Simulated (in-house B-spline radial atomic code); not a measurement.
**Lr⁶⁸⁺: excited configurations in jj coupling**

Wanted: excitation energies of Lr⁶⁸⁺ as differences of total energies (ΔSCF).

Program: in-house B-spline radial atomic code version 1. Level of theory: Dirac-Hartree-Fock, average of configuration, Fermi nucleus, basis-set limit. These are calculated values, not measurements, unless marked.

## Step 1: Starting point

```
element       : lawrencium (Z = 103)
charge        : +68
electrons     : 35
configuration : 1s2 2s2 2p6 3s2 3p6 3d10 4s2 4p-2 4p+3
Hamiltonian   : Dirac-Coulomb
nucleus       : Fermi, rms radius 5.947 fm
```

In configurations, a minus sign after the shell means j = l − 1/2 and a plus sign j = l + 1/2; the count of electrons follows.

Settings, as recorded:

```ini
Z = 103
electrons = 35.0
configuration = 1s2 2s2 2p6 3s2 3p6 3d10 4s2 4p-2 4p+3
hamiltonian = dirac
method = hf
spin_polarised = False
nucleus = fermi
rms_radius = 5.946506266393366
mass_number = 266
atomic_mass = 266.119874
speed_of_light = 137.035999084
```

This reference run was done before. Its total energy is -33582.059594 hartree, and its levels are (the highest eight at most):

| orbital | occupation | energy (eV) | <r> (bohr) |
| --- | --- | --- | --- |
| 3s1/2 | 2 | -12200.5 | 0.1214 |
| 3p1/2 | 2 | -11770.7 | 0.1131 |
| 3p3/2 | 4 | -10069.0 | 0.1328 |
| 3d3/2 | 4 | -9430.31 | 0.1137 |
| 3d5/2 | 6 | -9109.22 | 0.1193 |
| 4s1/2 | 2 | -5866.96 | 0.2435 |
| 4p1/2 | 2 | -5663.55 | 0.2381 |
| 4p3/2 | 3 | -5081.45 | 0.2660 |

## Step 2: Configuration 1s2 2s2 2p6 3s2 3p6 3d-3 3d+6 4s2 4p-2 4p+3 7p+1

The settings differ from step 1 so:

```diff
@@ -2,3 +2,3 @@
 electrons = 35.0
-configuration = 1s2 2s2 2p6 3s2 3p6 3d10 4s2 4p-2 4p+3
+configuration = 1s2 2s2 2p6 3s2 3p6 3d-3 3d+6 4s2 4p-2 4p+3 7p+1
 hamiltonian = dirac
```

Results of the run (chosen fields of its result record, rounded):

```text
{
  "status": "converged",
  "scf [iteration, energy, orbital gradient]": [
    [1, -33125.2102676, 15.9],
    [2, -33288.8352003, 1.55],
    [3, -33290.2992016, 0.697],
    [4, -33290.5935717, 0.314],
    [5, -33290.6664675, 0.0311],
    [6, -33290.6673039, 0.000155],
    [7, -33290.6673039, 4.54e-06],
    [8, -33290.6673039, 6.88e-08]
  ],
  "energy [hartree]": {"total": -33290.6673039, "kinetic": 45072.4080832, "nuclear": -83069.274635, "coulomb": 5090.64046504, "exact_exchange": -384.44121711},
  "breit [hartree]": {"gaunt": 59.90676, "retardation": -5.977417, "frequency_dependence": -1.724552},
  "qed [hartree]": {"self_energy": 56.59334, "uehling": -17.11224, "wichmann_kroll": 1.020351},
  "recoil [hartree]": 0.03943197,
  "total_with_corrections [hartree]": -33197.9216296,
  "orbitals [hartree, bohr; first row names the columns]": [
    ["name", "occ", "eps", "<r>"],
    ["1s1/2", 2.0, -5836.1981, 0.011431],
    ["2s1/2", 2.0, -1283.1055, 0.046941],
    ["2p1/2", 2.0, -1247.541, 0.037307],
    ["2p3/2", 4.0, -995.69763, 0.049056],
    ["3s1/2", 2.0, -453.79039, 0.12108],
    ["3p1/2", 2.0, -437.81344, 0.11276],
    ["3p3/2", 4.0, -375.24422, 0.13224],
    ["3d3/2", 3.0, -352.3613, 0.1131],
    ["3d5/2", 6.0, -340.50019, 0.11862],
    ["4s1/2", 2.0, -218.7156, 0.24201],
    ["4p1/2", 2.0, -211.29469, 0.23644],
    ["4p3/2", 3.0, -189.59604, 0.26406],
    ["7p3/2", 1.0, -54.910051, 0.92903]
  ],
  "sum_r [bohr^k]": {"-1": 806.8871, "1": 5.113351, "2": 1.771368},
  "energy_minus_base [hartree]": 291.392291,
  "energy_minus_base_with_corrections [hartree]": 290.887691
}
```

Wall time 0.53 s (1 thread, shared host).

energy_minus_base is the energy less that of the reference run.

## Step 3: Configuration 1s2 2s2 2p6 3s2 3p6 3d10 4s1 4p-2 4p+3 7d+1

The settings differ from step 2 so:

```diff
@@ -2,3 +2,3 @@
 electrons = 35.0
-configuration = 1s2 2s2 2p6 3s2 3p6 3d-3 3d+6 4s2 4p-2 4p+3 7p+1
+configuration = 1s2 2s2 2p6 3s2 3p6 3d10 4s1 4p-2 4p+3 7d+1
 hamiltonian = dirac
```

Result record:

```text
{
  "status": "converged",
  "scf [iteration, energy, orbital gradient]": [
    [1, -33250.7941053, 15.7],
    [2, -33416.770002, 1.62],
    [3, -33418.5233111, 0.721],
    [4, -33418.8695011, 0.322],
    [5, -33418.9530068, 0.0344],
    [6, -33418.954135, 0.000195],
    [7, -33418.954135, 3.15e-06],
    [8, -33418.954135, 4.35e-08]
  ],
  "energy [hartree]": {"total": -33418.954135, "kinetic": 45133.9667176, "nuclear": -83350.2473034, "coulomb": 5187.93576822, "exact_exchange": -390.60931746},
  "breit [hartree]": {"gaunt": 60.21204, "retardation": -6.003721, "frequency_dependence": -1.721474},
  "qed [hartree]": {"self_energy": 56.24672, "uehling": -17.00665, "wichmann_kroll": 1.01451},
  "recoil [hartree]": 0.03920227,
  "total_with_corrections [hartree]": -33326.1735104,
  "orbitals [hartree, bohr; first row names the columns]": [
    ["name", "occ", "eps", "<r>"],
    ["1s1/2", 2.0, -5832.349, 0.011431],
    ["2s1/2", 2.0, -1278.9155, 0.04696],
    ["2p1/2", 2.0, -1243.5906, 0.037324],
    ["2p3/2", 4.0, -991.53652, 0.049079],
    ["3s1/2", 2.0, -451.17201, 0.12147],
    ["3p1/2", 2.0, -435.54731, 0.11304],
    ["3p3/2", 4.0, -372.8956, 0.13265],
    ["3d3/2", 4.0, -349.54828, 0.11358],
    ["3d5/2", 6.0, -337.72243, 0.11913],
    ["4s1/2", 1.0, -217.93712, 0.24273],
    ["4p1/2", 2.0, -210.08843, 0.23735],
    ["4p3/2", 3.0, -188.54483, 0.26525],
    ["7d5/2", 1.0, -52.474153, 0.94331]
  ],
  "sum_r [bohr^k]": {"-1": 809.6123, "1": 5.013004, "2": 1.760972},
  "energy_minus_base [hartree]": 163.105459,
  "energy_minus_base_with_corrections [hartree]": 162.635811
}
```

Wall time 0.6 s (1 thread, shared host).

Radial density 4πr²n(r) and radial functions P(r) = rR(r):

| r (bohr) | 4πr²n | 4s1/2 | 4p3/2 | 7d5/2 |
| --- | --- | --- | --- | --- |
| 0.00125 | 55.43 | 0.5223 | 0.0166 | 0.0001 |
| 0.00190 | 84.83 | 0.6273 | 0.0348 | 0.0002 |
| 0.00287 | 120.2 | 0.7096 | 0.0709 | 0.0006 |
| 0.00435 | 154.3 | 0.7268 | 0.1415 | 0.0020 |
| 0.00658 | 171.7 | 0.6087 | 0.2698 | 0.0061 |
| 0.00996 | 162.8 | 0.2758 | 0.4822 | 0.0181 |
| 0.0151 | 147.7 | -0.2935 | 0.7757 | 0.0508 |
| 0.0228 | 169.0 | -0.8984 | 1.0345 | 0.1290 |
| 0.0346 | 200.3 | -1.0083 | 0.9472 | 0.2859 |
| 0.0523 | 165.7 | -0.0563 | 0.1244 | 0.4925 |
| 0.0792 | 163.9 | 1.3517 | -1.1577 | 0.5202 |
| 0.120 | 166.0 | 0.9419 | -1.2015 | -0.0169 |
| 0.181 | 68.05 | -1.5705 | 0.9541 | -0.6670 |
| 0.275 | 34.12 | -2.2720 | 2.3087 | 0.1918 |
| 0.416 | 4.639 | -0.6977 | 0.9911 | 0.5179 |
| 0.629 | 0.9436 | -0.0400 | 0.0857 | -0.9570 |
| 0.952 | 1.508 | -0.0002 | 0.0008 | 1.2280 |
| 1.44 | 0.2617 | 0.0000 | 0.0000 | 0.5114 |
| 2.18 | 5.731e-05 | 0.0000 | 0.0000 | 0.0076 |
| 3.30 | 4.581e-10 | 0.0000 | 0.0000 | 0.0000 |

Clear maxima of the radial density (full grid of the record): 0.0066, 0.035, 0.097, 0.63, 0.95 bohr.

## Step 4: Configuration 1s2 2s2 2p6 3s2 3p6 3d10 4s2 4p-1 4p+3 7p-1

The settings differ from step 3 so:

```diff
@@ -2,3 +2,3 @@
 electrons = 35.0
-configuration = 1s2 2s2 2p6 3s2 3p6 3d10 4s1 4p-2 4p+3 7d+1
+configuration = 1s2 2s2 2p6 3s2 3p6 3d10 4s2 4p-1 4p+3 7p-1
 hamiltonian = dirac
```

Result record:

```text
{
  "status": "converged",
  "scf [iteration, energy, orbital gradient]": [
    [1, -33263.5103909, 16.1],
    [2, -33429.9033168, 2.76],
    [3, -33431.566536, 1.02],
    [4, -33431.8966659, 0.366],
    [5, -33431.9768204, 0.121],
    [6, -33431.9778371, 0.00739],
    [7, -33431.9778402, 0.00205],
    [8, -33431.9778402, 0.000652],
    [9, -33431.9778402, 7.6e-05],
    [10, -33431.9778402, 1.11e-05],
    [11, -33431.9778402, 2.13e-06],
    [12, -33431.9778402, 6.96e-08]
  ],
  "energy [hartree]": {"total": -33431.9778401, "kinetic": 45161.611185, "nuclear": -83388.7155655, "coulomb": 5186.49579576, "exact_exchange": -391.369255454},
  "breit [hartree]": {"gaunt": 60.09657, "retardation": -5.99549, "frequency_dependence": -1.727145},
  "qed [hartree]": {"self_energy": 56.4964, "uehling": -17.08429, "wichmann_kroll": 1.01843},
  "recoil [hartree]": 0.03953471,
  "total_with_corrections [hartree]": -33339.1338219,
  "orbitals [hartree, bohr; first row names the columns]": [
    ["name", "occ", "eps", "<r>"],
    ["1s1/2", 2.0, -5832.617, 0.01143],
    ["2s1/2", 2.0, -1279.1079, 0.046952],
    ["2p1/2", 2.0, -1243.5974, 0.037329],
    ["2p3/2", 4.0, -991.64696, 0.049076],
    ["3s1/2", 2.0, -451.32412, 0.12134],
    ["3p1/2", 2.0, -435.44119, 0.11315],
    ["3p3/2", 4.0, -372.93935, 0.13265],
    ["3d3/2", 4.0, -349.54493, 0.11355],
    ["3d5/2", 6.0, -337.75029, 0.11912],
    ["4s1/2", 2.0, -217.49922, 0.24289],
    ["4p1/2", 1.0, -209.7076, 0.23799],
    ["4p3/2", 3.0, -188.71468, 0.26508],
    ["7p1/2", 1.0, -58.799376, 0.8775]
  ],
  "sum_r [bohr^k]": {"-1": 809.9879, "1": 4.952772, "2": 1.626075},
  "energy_minus_base [hartree]": 150.081754,
  "energy_minus_base_with_corrections [hartree]": 149.675499
}
```

Run time: 0.73 s. Hardware: 1 thread, shared host.

## Step 5: 1s2 2s2 2p6 3s2 3p-2 3p+3 3d10 4s2 4p-1 4p+4 8d-1

The settings differ from step 4 so:

```diff
@@ -2,3 +2,3 @@
 electrons = 35.0
-configuration = 1s2 2s2 2p6 3s2 3p6 3d10 4s2 4p-1 4p+3 7p-1
+configuration = 1s2 2s2 2p6 3s2 3p-2 3p+3 3d10 4s2 4p-1 4p+4 8d-1
 hamiltonian = dirac
```

Result record:

```text
{
  "status": "converged",
  "scf [iteration, energy, orbital gradient]": [
    [1, -33059.8907341, 16.2],
    [2, -33228.8687676, 1.74],
    [3, -33230.420747, 0.778],
    [4, -33230.73205, 0.348],
    [5, -33230.8088719, 0.0369],
    [6, -33230.8097741, 0.000225],
    [7, -33230.8097741, 3.86e-06],
    [8, -33230.8097741, 7.42e-08]
  ],
  "energy [hartree]": {"total": -33230.8097741, "kinetic": 44939.7187705, "nuclear": -82871.2778153, "coulomb": 5083.44425094, "exact_exchange": -382.694980247},
  "breit [hartree]": {"gaunt": 59.49515, "retardation": -5.908192, "frequency_dependence": -1.674854},
  "qed [hartree]": {"self_energy": 56.41992, "uehling": -17.08695, "wichmann_kroll": 1.018445},
  "recoil [hartree]": 0.03946629,
  "total_with_corrections [hartree]": -33138.5067952,
  "orbitals [hartree, bohr; first row names the columns]": [
    ["name", "occ", "eps", "<r>"],
    ["1s1/2", 2.0, -5837.4778, 0.01143],
    ["2s1/2", 2.0, -1283.0895, 0.046936],
    ["2p1/2", 2.0, -1247.8405, 0.037312],
    ["2p3/2", 4.0, -995.49035, 0.049084],
    ["3s1/2", 2.0, -453.59231, 0.1211],
    ["3p1/2", 2.0, -438.22598, 0.1129],
    ["3p3/2", 3.0, -375.57867, 0.13255],
    ["3d3/2", 4.0, -352.3974, 0.1132],
    ["3d5/2", 6.0, -340.31785, 0.11872],
    ["4s1/2", 2.0, -219.01916, 0.24215],
    ["4p1/2", 1.0, -211.87484, 0.23629],
    ["4p3/2", 4.0, -189.80281, 0.26392],
    ["8d3/2", 1.0, -40.289642, 1.2413]
  ],
  "sum_r [bohr^k]": {"-1": 804.9644, "1": 5.436034, "2": 2.544998},
  "energy_minus_base [hartree]": 351.24982,
  "energy_minus_base_with_corrections [hartree]": 350.302526
}
```

It took 0.54 s on 1 thread, shared host.

## Step 6: Run with 1s2 2s2 2p6 3s2 3p6 3d10 4s2 4p-2 4p+2 4f+1

The settings differ from step 5 so:

```diff
@@ -2,3 +2,3 @@
 electrons = 35.0
-configuration = 1s2 2s2 2p6 3s2 3p-2 3p+3 3d10 4s2 4p-1 4p+4 8d-1
+configuration = 1s2 2s2 2p6 3s2 3p6 3d10 4s2 4p-2 4p+2 4f+1
 hamiltonian = dirac
```

Result record:

```text
{
  "status": "converged",
  "scf [iteration, energy, orbital gradient]": [
    [1, -33387.6274986, 15.7],
    [2, -33553.0555167, 1.6],
    [3, -33554.885635, 0.712],
    [4, -33555.2441544, 0.317],
    [5, -33555.3298344, 0.0344],
    [6, -33555.3310471, 0.000135],
    [7, -33555.3310471, 5.84e-06],
    [8, -33555.3310471, 3.88e-08]
  ],
  "energy [hartree]": {"total": -33555.3310471, "kinetic": 45336.4964188, "nuclear": -83796.4513022, "coulomb": 5299.55128463, "exact_exchange": -394.927448272},
  "breit [hartree]": {"gaunt": 60.26969, "retardation": -6.00399, "frequency_dependence": -1.685076},
  "qed [hartree]": {"self_energy": 56.49632, "uehling": -17.10191, "wichmann_kroll": 1.019676},
  "recoil [hartree]": 0.03929345,
  "total_with_corrections [hartree]": -33462.2970435,
  "orbitals [hartree, bohr; first row names the columns]": [
    ["name", "occ", "eps", "<r>"],
    ["1s1/2", 2.0, -5828.8839, 0.011431],
    ["2s1/2", 2.0, -1275.5645, 0.046954],
    ["2p1/2", 2.0, -1240.1969, 0.037323],
    ["2p3/2", 4.0, -988.06736, 0.049081],
    ["3s1/2", 2.0, -447.95198, 0.12145],
    ["3p1/2", 2.0, -432.19291, 0.1131],
    ["3p3/2", 4.0, -369.62021, 0.13283],
    ["3d3/2", 4.0, -346.17452, 0.11368],
    ["3d5/2", 6.0, -334.45163, 0.11931],
    ["4s1/2", 2.0, -215.11035, 0.24364],
    ["4p1/2", 2.0, -207.80891, 0.23822],
    ["4p3/2", 2.0, -186.55595, 0.26622],
    ["4f7/2", 1.0, -160.01821, 0.2343]
  ],
  "sum_r [bohr^k]": {"-1": 813.9468, "1": 4.289159, "2": 0.8126883},
  "energy_minus_base [hartree]": 26.7285474,
  "energy_minus_base_with_corrections [hartree]": 26.5122774
}
```

Wall time 0.56 s (1 thread, shared host).

## Step 7: Run with 1s2 2s2 2p6 3s2 3p6 3d10 4s2 4p-1 4p+4

The settings differ from step 6 so:

```diff
@@ -2,3 +2,3 @@
 electrons = 35.0
-configuration = 1s2 2s2 2p6 3s2 3p6 3d10 4s2 4p-2 4p+2 4f+1
+configuration = 1s2 2s2 2p6 3s2 3p6 3d10 4s2 4p-1 4p+4
 hamiltonian = dirac
```

Result record:

```text
{
  "status": "converged",
  "scf [iteration, energy, orbital gradient]": [
    [1, -33393.8348085, 15.9],
    [2, -33558.7435106, 1.67],
    [3, -33560.3879416, 0.741],
    [4, -33560.7145677, 0.33],
    [5, -33560.7941437, 0.0351],
    [6, -33560.7951524, 0.00016],
    [7, -33560.7951524, 5.01e-06],
    [8, -33560.7951524, 4.61e-08]
  ],
  "energy [hartree]": {"total": -33560.7951524, "kinetic": 45288.9550059, "nuclear": -83733.6359497, "coulomb": 5281.10957616, "exact_exchange": -397.223784755},
  "breit [hartree]": {"gaunt": 60.31914, "retardation": -6.041067, "frequency_dependence": -1.758496},
  "qed [hartree]": {"self_energy": 56.52453, "uehling": -17.07789, "wichmann_kroll": 1.018067},
  "recoil [hartree]": 0.03965978,
  "total_with_corrections [hartree]": -33467.7712131,
  "orbitals [hartree, bohr; first row names the columns]": [
    ["name", "occ", "eps", "<r>"],
    ["1s1/2", 2.0, -5829.2708, 0.011431],
    ["2s1/2", 2.0, -1276.0587, 0.046958],
    ["2p1/2", 2.0, -1240.4218, 0.037337],
    ["2p3/2", 4.0, -988.6504, 0.049082],
    ["3s1/2", 2.0, -448.74678, 0.1214],
    ["3p1/2", 2.0, -432.77024, 0.11323],
    ["3p3/2", 4.0, -370.45759, 0.13262],
    ["3d3/2", 4.0, -346.88946, 0.11366],
    ["3d5/2", 6.0, -335.14676, 0.11924],
    ["4s1/2", 2.0, -215.77848, 0.24352],
    ["4p1/2", 1.0, -208.51388, 0.23783],
    ["4p3/2", 4.0, -186.8579, 0.26605]
  ],
  "sum_r [bohr^k]": {"-1": 813.3365, "1": 4.346689, "2": 0.8460912},
  "energy_minus_base [hartree]": 21.2644421,
  "energy_minus_base_with_corrections [hartree]": 21.0381078
}
```

It took 0.43 s on 1 thread, shared host.

## Step 8: Energies above the reference

| net move | configuration | energy above the reference (eV) | with Breit, QED, recoil (eV) | largest <r> (bohr) |
| --- | --- | --- | --- | --- |
| 4p1/2 → 4p3/2 | 1s2 2s2 2p6 3s2 3p6 3d10 4s2 4p-1 4p+4 | 578.63 | 572.48 | 0.266 |
| 4p3/2 → 4f7/2 | 1s2 2s2 2p6 3s2 3p6 3d10 4s2 4p-2 4p+2 4f+1 | 727.32 | 721.44 | 0.266 |
| 4p1/2 → 7p1/2 | 1s2 2s2 2p6 3s2 3p6 3d10 4s2 4p-1 4p+3 7p-1 | 4083.93 | 4072.88 | 0.877 |
| 4s → 7d5/2 | 1s2 2s2 2p6 3s2 3p6 3d10 4s1 4p-2 4p+3 7d+1 | 4438.33 | 4425.55 | 0.943 |
| 3d3/2 → 7p3/2 | 1s2 2s2 2p6 3s2 3p6 3d-3 3d+6 4s2 4p-2 4p+3 7p+1 | 7929.19 | 7915.46 | 0.929 |
| 3p3/2, 4p1/2 → 4p3/2, 8d3/2 | 1s2 2s2 2p6 3s2 3p-2 3p+3 3d10 4s2 4p-1 4p+4 8d-1 | 9557.99 | 9532.22 | 1.24 |

What this shows: At the bottom stands 4p1/2 → 4p3/2 (578.63 eV), at the top 3p3/2, 4p1/2 → 4p3/2, 8d3/2 (9557.99 eV). Koopmans' estimate of the ionisation threshold is 5081.45 eV; 2 configurations exceed it by over 2 % and could autoionise. Two partly filled shells share a symmetry and can mix in the average, which may lower the energy, for: 4p1/2 → 7p1/2; 3d3/2 → 7p3/2. These are averages over configurations, without correlation, not spectroscopic levels.
